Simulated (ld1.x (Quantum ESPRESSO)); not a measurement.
# Lanthanum: generating and testing a PAW potential

Task: generate the file, and judge it by its errors in other configurations, its logarithmic derivatives, its ghosts and its cutoff.

The numbers are computed with ld1.x (Quantum ESPRESSO) 7.5 (PBE, scalar-relativistic, spin-unpolarised reference atom).

## 1. The atom and the settings

The settings as typed:

| Quantity | Value |
| --- | --- |
| element | lanthanum (La, Z = 57) |
| type | PAW |
| frozen core | [Kr] 4d10 |
| valence charge | 11 |
| reference configuration | 4f0 5s2 5p6 5d1 6s2 6p0 |
| partial waves | 5s (bound): rcut 2.00, rcutus 2.30 bohr; 6s (bound): rcut 2.00, rcutus 2.30 bohr; 5p (bound): rcut 3.00, rcutus 3.45 bohr; 6p (bound, empty): rcut 3.00, rcutus 3.45 bohr; 5d (bound): rcut 2.25, rcutus 2.60 bohr; 5d channel at 1.3 Ry: rcut 2.25, rcutus 2.60 bohr; 4f (bound, empty): rcut 0.80, rcutus 1.10 bohr; 4f channel at 0.75 Ry: rcut 0.80, rcutus 1.10 bohr |
| local potential | all-electron potential smoothed inside 2.85 bohr (lloc = -1) |
| core correction | a·sin(br)/r model core inside 0.70 bohr |
| augmentation charge | BESSEL, radius 0.60 bohr |

An earlier all-electron run gives the scale for the radii.

All-electron outer shells of the reference configuration (PBE, scalar-relativistic, ld1.x):

```csv
shell,level (eV),outermost node (bohr),outermost maximum (bohr)
4p,-200.00,0.34,0.63
4d,-103.85,0.32,0.68
5s,-38.92,0.77,1.41
5p,-22.40,0.83,1.58
4f,-4.35,–,0.75
6s,-3.68,1.86,3.84
5d,-3.09,0.95,2.21
6p,-1.35,2.21,4.93
```

## 2. The generation run

Contents of La.in:

```
 &input
   title='La', zed=57., rel=1, dft='PBE', iswitch=3,
   config='[Xe] 4f0 5d1 6s2 6p0',
   nld=4, rlderiv=3.75, eminld=-5.0, emaxld=5.0, deld=0.02
 /
 &inputp
   pseudotype=3, lpaw=.true., tm=.true., lloc=-1, rcloc=2.85,
   nlcc=.true., rcore=0.70,
   which_augfun='BESSEL', rmatch_augfun=0.60,
   file_pseudopw='La.UPF', file_wfcaegen='ae.wfc', file_wfcncgen='nc.wfc', file_beta='beta', file_chi='chi', file_wfcusgen='us.wfc'
 /
8
5S  1  0   2.00   0.00  2.00  2.30  0.0
6S  2  0   2.00   0.00  2.00  2.30  0.0
5P  2  1   6.00   0.00  3.00  3.45  0.0
6P  3  1   0.00   0.00  3.00  3.45  0.0
5D  3  2   1.00   0.00  2.25  2.60  0.0
5D  3  2   0.00   1.30  2.25  2.60  0.0
4F  4  3   0.00   0.00  0.80  1.10  0.0
4F  4  3   0.00   0.75  0.80  1.10  0.0
 &test
   configts(1)='4f0 5s2 5p6 5d1 6s2 6p0'
 /
```

Started as:

```
$ ld1.x < La.in > La.out
```

The output, La.out (without the banner and most projector matrices):

```text
     Program LD1 v.7.5
     --------------------------- All-electron run ----------------------------

     La
     scalar relativistic calculation

     atomic number is 57.00
     dft =PBE   lsd =0 sic =0 latt =0  beta=0.20 tr2=1.0E-14
     Exchange-correlation= PBE
                           (   1   4   3   4   0   0   0)
     mesh =1253 r(mesh) = 100.17801 a.u. xmin = -7.00 dx = 0.01250
     1 Ry =  13.60569312 eV, c = 137.03599908

     n l     nl                  e(Ry)          e(Ha)          e(eV)
     1 0     1S 1( 2.00)     -2848.2624     -1424.1312    -38752.5841
     2 0     2S 1( 2.00)      -453.4136      -226.7068     -6169.0067
     2 1     2P 1( 6.00)      -406.3601      -203.1801     -5528.8112
     3 0     3S 1( 2.00)       -96.9800       -48.4900     -1319.4804
     3 1     3P 1( 6.00)       -81.9569       -40.9784     -1115.0800
     4 0     4S 1( 2.00)       -19.5843        -9.7922      -266.4581
     4 1     4P 1( 6.00)       -14.6996        -7.3498      -199.9978
     3 2     3D 1(10.00)       -60.3798       -30.1899      -821.5086
     5 0     5S 1( 2.00)        -2.8608        -1.4304       -38.9238
     5 1     5P 1( 6.00)        -1.6464        -0.8232       -22.4001
     4 2     4D 1(10.00)        -7.6327        -3.8164      -103.8486
     4 3     4F 1( 0.00)        -0.3194        -0.1597        -4.3451
     5 2     5D 1( 1.00)        -0.2271        -0.1136        -3.0902
     6 0     6S 1( 2.00)        -0.2704        -0.1352        -3.6794
     6 1     6P 1( 0.00)        -0.0994        -0.0497        -1.3518

     final scf error:  7.1E-15 reached in  24 iterations

     Etot =  -16986.577802 Ry,   -8493.288901 Ha, -231114.164786 eV

     Ekin =   17968.644727 Ry,    8984.322364 Ha,  244475.865997 eV
     Encl =  -41108.807198 Ry,  -20554.403599 Ha, -559313.815392 eV
     Eh   =    6559.768131 Ry,    3279.884065 Ha,   89250.192146 eV
     Exc  =    -406.183462 Ry,    -203.091731 Ha,   -5526.407536 eV

     normalization and overlap integrals

     s(1S/1S) =  1.000000  <r> =   0.0251  <r2> =    0.0009  r(max) =   0.0161
     s(2S/2S) =  1.000000  <r> =   0.1074  <r2> =    0.0136  r(max) =   0.0914
     s(2P/2P) =  1.000000  <r> =   0.0942  <r2> =    0.0108  r(max) =   0.0729
     s(3S/3S) =  1.000000  <r> =   0.2852  <r2> =    0.0929  r(max) =   0.2610
     s(3P/3P) =  1.000000  <r> =   0.2832  <r2> =    0.0930  r(max) =   0.2546
     s(4S/4S) =  1.000000  <r> =   0.6542  <r2> =    0.4827  r(max) =   0.6108
     s(4P/4P) =  1.000000  <r> =   0.6931  <r2> =    0.5459  r(max) =   0.6341
     s(3D/3D) =  1.000000  <r> =   0.2600  <r2> =    0.0797  r(max) =   0.2111
     s(5S/5S) =  1.000000  <r> =   1.5570  <r2> =    2.7222  r(max) =   1.4112
     s(5P/5P) =  1.000000  <r> =   1.8039  <r2> =    3.6867  r(max) =   1.5792
     s(4D/4D) =  1.000000  <r> =   0.7675  <r2> =    0.6831  r(max) =   0.6750
     s(4F/4F) =  1.000000  <r> =   1.1808  <r2> =    1.8762  r(max) =   0.7460
     s(5D/5D) =  1.000000  <r> =   3.0007  <r2> =   10.8668  r(max) =   2.2132
     s(6S/6S) =  1.000000  <r> =   4.4227  <r2> =   22.1303  r(max) =   3.8361
     s(6P/6P) =  1.000000  <r> =   5.9851  <r2> =   41.0268  r(max) =   4.9256

     ------------------------ End of All-electron run ------------------------

     --------------------- Generating PAW atomic setup --------------------

      Generating local potential from pseudized AE potential:
      Matching radius rcloc =   2.8500

      Local pseudo, rcloc= 2.878 Estimated cut-off energy=     3.02 Ry

      Computing core charge for nlcc:

       r > 0.70 : true rho core
       r < 0.70 : rho core = a sin(br)/r    a=  59.42  b=   3.27

      Integrated core pseudo-charge :  21.84
      Wfc-us  5S rcutus= 2.298  Estimated cut-off energy=    10.26 Ry
      Wfc-us  6S rcutus= 2.298  Estimated cut-off energy=    20.12 Ry
      Wfc-us  5P rcutus= 3.428  Estimated cut-off energy=     7.54 Ry
      Wfc-us  6P rcutus= 3.428  Estimated cut-off energy=    14.12 Ry
      Wfc-us  5D rcutus= 2.604  Estimated cut-off energy=    16.65 Ry
      Wfc-us  5D rcutus= 2.604  Estimated cut-off energy=    24.07 Ry
      Wfc-us  4F rcutus= 1.113  Estimated cut-off energy=   125.38 Ry
      Wfc-us  4F rcutus= 1.113  Estimated cut-off energy=   130.26 Ry

     Required augmentation: BESSEL   radius:    0.600000
     Suggested rho cutoff for augmentation: 424.94 Ry

     Estimated PAW energy = -457.874084 Ryd

     The PAW screened D coefficients
     3.26799     1.25651     0.00000     0.00000     0.00000     0.00000
     0.00000     0.00000
     1.25651     0.44593     0.00000     0.00000     0.00000     0.00000
     0.00000     0.00000
     0.00000     0.00000    -0.89886     0.50094     0.00000     0.00000
     0.00000     0.00000
     0.00000     0.00000     0.50094     0.31704     0.00000     0.00000
     0.00000     0.00000
     0.00000     0.00000     0.00000     0.00000    -0.04364    -0.04720
     0.00000     0.00000
     0.00000     0.00000     0.00000     0.00000    -0.04720    -0.05747
     0.00000     0.00000
     0.00000     0.00000     0.00000     0.00000     0.00000     0.00000
    -8.17900    -5.10348
     0.00000     0.00000     0.00000     0.00000     0.00000     0.00000
    -5.10348    -3.29028

     The PAW descreened D coefficients (US)
    -2.79957    -1.17430     0.00000     0.00000     0.00000     0.00000
     0.00000     0.00000
    -1.17430    -0.54766     0.00000     0.00000     0.00000     0.00000
     0.00000     0.00000
     0.00000     0.00000     4.07430    -1.79391     0.00000     0.00000
     0.00000     0.00000
     0.00000     0.00000    -1.79391    -3.38903     0.00000     0.00000
     0.00000     0.00000
     0.00000     0.00000     0.00000     0.00000    -0.09166    -0.09903
     0.00000     0.00000
     0.00000     0.00000     0.00000     0.00000    -0.09903    -0.13435
     0.00000     0.00000
     0.00000     0.00000     0.00000     0.00000     0.00000     0.00000
    -5.08072    -3.01296
     0.00000     0.00000     0.00000     0.00000     0.00000     0.00000
    -3.01296    -1.82361

     ------------------- End of pseudopotential generation -------------------

     [... the all-electron block is printed once more ...]


     Computing logarithmic derivative in   3.76489
     Computing logarithmic derivative in   3.76489
     Computing the partial wave expansion
     R is outside the sphere for l=    0 j= 0.00
     R is outside the sphere for l=    0 j= 0.00
     R is outside the sphere for l=    1 j= 0.00
     R is outside the sphere for l=    1 j= 0.00
     R is outside the sphere for l=    2 j= 0.00
     R is outside the sphere for l=    2 j= 0.00
     R is outside the sphere for l=    3 j= 0.00
     R is outside the sphere for l=    3 j= 0.00

     ---------------------- Testing the pseudopotential ----------------------

     La
     scalar relativistic calculation

     atomic number is 57.00   valence charge is 11.00
     dft = SLA  PW   PBX  PBC   lsd =0 sic =0 latt =0  beta=0.20 tr2=1.0E-14
     mesh =1253 r(mesh) = 100.17801 xmin = -7.00 dx = 0.01250

     n l     nl             e AE (Ry)        e PS (Ry)    De AE-PS (Ry)
     4 3     4F   1( 0.00)       -0.31936       -0.31849       -0.00088
     1 0     5S   1( 2.00)       -2.86085       -2.86051       -0.00034
     2 1     5P   1( 6.00)       -1.64638       -1.64615       -0.00022
     3 2     5D   1( 1.00)       -0.22713       -0.22698       -0.00015
     2 0     6S   1( 2.00)       -0.27043       -0.27045        0.00002
     3 1     6P   1( 0.00)       -0.09935       -0.09929       -0.00007

     eps = 4.9E-15  iter = 21

     Etot =  -16986.577802 Ry,   -8493.288901 Ha, -231114.164786 eV
     Etotps =  -457.874085 Ry,    -228.937042 Ha,   -6229.694289 eV

     Ekin =     107.493916 Ry,      53.746958 Ha,    1462.529233 eV
     Encl =    -208.431469 Ry,    -104.215735 Ha,   -2835.854609 eV
     Ehrt =      49.249649 Ry,      24.624825 Ha,     670.075613 eV
     Ecxc =    -406.186181 Ry,    -203.093090 Ha,   -5526.444525 eV
     (Ecc =     -60.132652 Ry,     -30.066326 Ha,    -818.146412 eV)

     ---------------------- End of pseudopotential test ----------------------
```

It took 2.3 s on 1 thread of Neoverse-V1, shared host. (Generation and the later configuration tests together.)

Partial waves on a coarse radial grid (AE all-electron, PS pseudo):

| r (bohr) | 6p AE | 6p PS | 5d AE | 5d PS |
| --- | --- | --- | --- | --- |
| 0.173 | 0.0689 | 0.0273 | 0.1752 | 0.0019 |
| 0.345 | -0.0200 | 0.1040 | -0.0703 | 0.0142 |
| 0.518 | -0.1153 | 0.2181 | -0.2642 | 0.0454 |
| 0.690 | -0.0700 | 0.3495 | -0.2383 | 0.0986 |
| 0.862 | 0.0313 | 0.4775 | -0.0910 | 0.1727 |
| 1.035 | 0.1225 | 0.5821 | 0.0884 | 0.2619 |
| 1.208 | 0.1780 | 0.6462 | 0.2533 | 0.3565 |
| 1.380 | 0.1963 | 0.6606 | 0.3865 | 0.4454 |
| 1.553 | 0.1840 | 0.6238 | 0.4859 | 0.5206 |
| 1.725 | 0.1499 | 0.5427 | 0.5531 | 0.5754 |
| 1.898 | 0.1017 | 0.4280 | 0.5941 | 0.6088 |
| 2.070 | 0.0463 | 0.2963 | 0.6140 | 0.6227 |
| 2.242 | -0.0119 | 0.1622 | 0.6183 | 0.6220 |
| 2.415 | -0.0699 | 0.0375 | 0.6114 | 0.6121 |
| 2.588 | -0.1254 | -0.0684 | 0.5966 | 0.5966 |
| 2.760 | -0.1769 | -0.1523 | 0.5767 | 0.5767 |
| 2.932 | -0.2240 | -0.2164 | 0.5537 | 0.5537 |
| 3.105 | -0.2668 | -0.2656 | 0.5288 | 0.5288 |
| 3.278 | -0.3048 | -0.3048 | 0.5030 | 0.5030 |
| 3.450 | -0.3379 | -0.3379 | 0.4772 | 0.4772 |
| 3.623 | -0.3668 | -0.3668 | 0.4514 | 0.4514 |
| 3.795 | -0.3911 | -0.3911 | 0.4262 | 0.4262 |
| 3.968 | -0.4114 | -0.4114 | 0.4014 | 0.4014 |
| 4.140 | -0.4276 | -0.4276 | 0.3775 | 0.3775 |
| 4.312 | -0.4401 | -0.4401 | 0.3544 | 0.3544 |
| 4.485 | -0.4492 | -0.4492 | 0.3319 | 0.3319 |

## 3. Transferability test

Contents of La.test.in:

```
 &input
   title='La', zed=57., rel=1, dft='PBE', iswitch=2,
   config='[Xe] 4f0 5d1 6s2 6p0'
 /
 &test
   file_pseudo='La.UPF', nconf=8,
   configts(1)='4f0 5s2 5p6 5d1 6s2 6p0',
   configts(2)='4f0 5s2 5p6 5d1 6s1 6p0',
   configts(3)='4f0 5s2 5p6 5d1 6s0 6p0',
   configts(4)='4f0 5s2 5p6 5d0 6s0 6p0',
   configts(5)='4f0 5s2 5p6 5d2 6s0 6p0',
   configts(6)='4f0 5s2 5p6 5d1 6s0 6p1',
   configts(7)='4f1 5s2 5p6 5d0 6s1 6p0',
   configts(8)='4f0 5s2 5p6 5d1 6s1 6p1'
 /
```

Started as:

```
$ ld1.x < La.test.in > La.test.out
```

La.test.out, the pseudopotential blocks, cut to the lines that bear on the results:

```text
     ---------------------- Testing the pseudopotential ----------------------

     La
     scalar relativistic calculation

     atomic number is 57.00   valence charge is 11.00
     dft =SLA  PW   PBX  PBC   lsd =0 sic =0 latt =0  beta=0.20 tr2=1.0E-14
     mesh =1253 r(mesh) = 100.17801 xmin = -7.00 dx = 0.01250

     n l     nl             e AE (Ry)        e PS (Ry)    De AE-PS (Ry)
     4 3     4F   1( 0.00)       -0.31936       -0.31849       -0.00088
     1 0     5S   1( 2.00)       -2.86085       -2.86051       -0.00034
     2 1     5P   1( 6.00)       -1.64638       -1.64615       -0.00022
     3 2     5D   1( 1.00)       -0.22713       -0.22698       -0.00015
     2 0     6S   1( 2.00)       -0.27043       -0.27045        0.00002
     3 1     6P   1( 0.00)       -0.09935       -0.09929       -0.00007

     eps = 4.9E-15  iter = 21

     Etot =  -16986.577802 Ry,   -8493.288901 Ha, -231114.164785 eV
     Etotps =  -457.874085 Ry,    -228.937042 Ha,   -6229.694289 eV

     Ekin =     107.493916 Ry,      53.746958 Ha,    1462.529232 eV
     Encl =    -208.431469 Ry,    -104.215735 Ha,   -2835.854608 eV
     Ehrt =      49.249649 Ry,      24.624825 Ha,     670.075613 eV
     Ecxc =    -406.186181 Ry,    -203.093090 Ha,   -5526.444525 eV
     (Ecc =     -60.132652 Ry,     -30.066326 Ha,    -818.146412 eV)

     ---------------------- End of pseudopotential test ----------------------

     ---------------------- Testing the pseudopotential ----------------------

     La
     [...]
     n l     nl             e AE (Ry)        e PS (Ry)    De AE-PS (Ry)
     4 3     4F   1( 0.00)       -0.74720       -0.75550        0.00830  !
     1 0     5S   1( 2.00)       -3.28849       -3.29160        0.00311
     2 1     5P   1( 6.00)       -2.07272       -2.07385        0.00114
     3 2     5D   1( 1.00)       -0.62537       -0.62713        0.00176
     2 0     6S   1( 1.00)       -0.61322       -0.61292       -0.00030
     3 1     6P   1( 0.00)       -0.39689       -0.39988        0.00299

     eps = 2.9E-15  iter = 49

     Etot =  -16986.139335 Ry,   -8493.069668 Ha, -231108.199143 eV
     Etotps =  -457.435659 Ry,    -228.717829 Ha,   -6223.729198 eV
     dEtot_ae =       0.438467 Ry
     dEtot_ps =       0.438426 Ry,   Delta E=       0.000041 Ry

     [...]
     ---------------------- End of pseudopotential test ----------------------
```

6 tests gave no usable energy difference (4f0 5s2 5p6 5d1 6s0 6p0; 4f0 5s2 5p6 5d0 6s0 6p0; 4f0 5s2 5p6 5d2 6s0 6p0; 4f0 5s2 5p6 5d1 6s0 6p1; others); the test run stopped with "negative rho".

The tests as a table, with energies relative to 4f0 5s2 5p6 5d1 6s2 6p0.

```tsv
valence configuration	charge	ΔE all-electron (eV)	error AE − PS (meV)
4f0 5s2 5p6 5d1 6s1 6p0	+1	5.966	+0.6
```

## 4. Logarithmic derivatives

Taken from the files of the generation run. The phase is arctan(r·u′/u) with u = r·R, unwrapped, with energies in Ry. A pole is an energy at which the radial function vanishes at the test radius. The pseudo phase is shifted by a multiple of π to meet the all-electron one at the reference energy. Levels narrower than the energy grid can be missing from the poles. Left out: s, p, where the overlap operator is not positive , so their phases aren't trusted. The last column is the largest difference on the grid between −1 and +1 Ry.

| channel | radius (bohr) | reference (Ry) | poles AE | poles PS | window around the reference with phases within 0.05 rad (Ry) | largest difference near zero (rad) |
| --- | --- | --- | --- | --- | --- | --- |
| d | 3.77 | -0.23 | 0.10, 3.38 | 0.10, 3.35 | below 5.0 | 0.002 |
| f | 3.77 | -0.32 | -0.30, 2.02 | -0.30, 2.03 | below 3.3 | 0.039 |

Phases (rad) along the scan:

| E (Ry) | f AE | f PS | d AE | d PS |
| --- | --- | --- | --- | --- |
| -5.00 | 1.456 | 1.456 | 1.450 | 1.450 |
| -4.48 | 1.450 | 1.450 | 1.443 | 1.443 |
| -3.96 | 1.442 | 1.442 | 1.434 | 1.434 |
| -3.44 | 1.434 | 1.434 | 1.424 | 1.424 |
| -2.92 | 1.423 | 1.423 | 1.410 | 1.410 |
| -2.40 | 1.410 | 1.410 | 1.392 | 1.392 |
| -1.88 | 1.392 | 1.392 | 1.365 | 1.365 |
| -1.36 | 1.367 | 1.367 | 1.318 | 1.318 |
| -0.84 | 1.323 | 1.323 | 1.204 | 1.204 |
| -0.32 | -1.185 | -1.146 | -0.130 | -0.129 |
| 0.20 | -1.979 | -1.979 | -1.626 | -1.626 |
| 0.72 | -2.623 | -2.622 | -1.834 | -1.833 |
| 1.24 | -4.321 | -4.320 | -2.287 | -2.286 |
| 1.76 | -4.642 | -4.641 | -4.069 | -4.069 |
| 2.28 | -4.769 | -4.767 | -4.517 | -4.518 |
| 2.80 | -4.897 | -4.891 | -4.640 | -4.642 |
| 3.32 | -5.291 | -5.227 | -4.707 | -4.709 |
| 3.84 | -7.314 | -7.189 | -4.758 | -4.763 |
| 4.36 | -7.686 | -7.657 | -4.815 | -4.826 |
| 4.88 | -7.785 | -7.767 | -4.907 | -4.945 |

## 5. Plane-wave convergence, by spherical Bessel functions

This step uses the generator's waves and projectors in a separate script. Basis: spherical Bessel functions vanishing at 20 bohr, q² up to the cutoff; potential fixed at the reference.

No cutoffs are read. The overlap operator is not positive in s, p (lowest eigenvalue -1.065), so the test is not defined there. The ghost test is not conclusive.

## 6. Summary of results

| quantity | value |
| --- | --- |
| cutoffs | not determined |
| bound ghosts | not determined |
| largest test error (AE − PS) | +0.6 meV, for 4f0 5s2 5p6 5d1 6s1 6p0 (6 tests unsolved) |
| largest phase difference near zero energy, channels read | 0.039 rad |
| lowest eigenvalue of the overlap (Bessel basis) | -1.065 (p) |

In words: The overlap operator is not positive definite in s, p, so a plane-wave run would break down once the basis is large enough. The worst unpolarised test, 4f0 5s2 5p6 5d1 6s1 6p0, is off by 0.6 meV on 6.0 eV; by total energies transferability rates as very good where solved. The test run broke off, so later configurations gave nothing; the verdict rests on few tests. No cutoffs are read. Ghosts could not be judged. Of the channels read, f scatters worst near zero energy, by up to 0.04 rad.
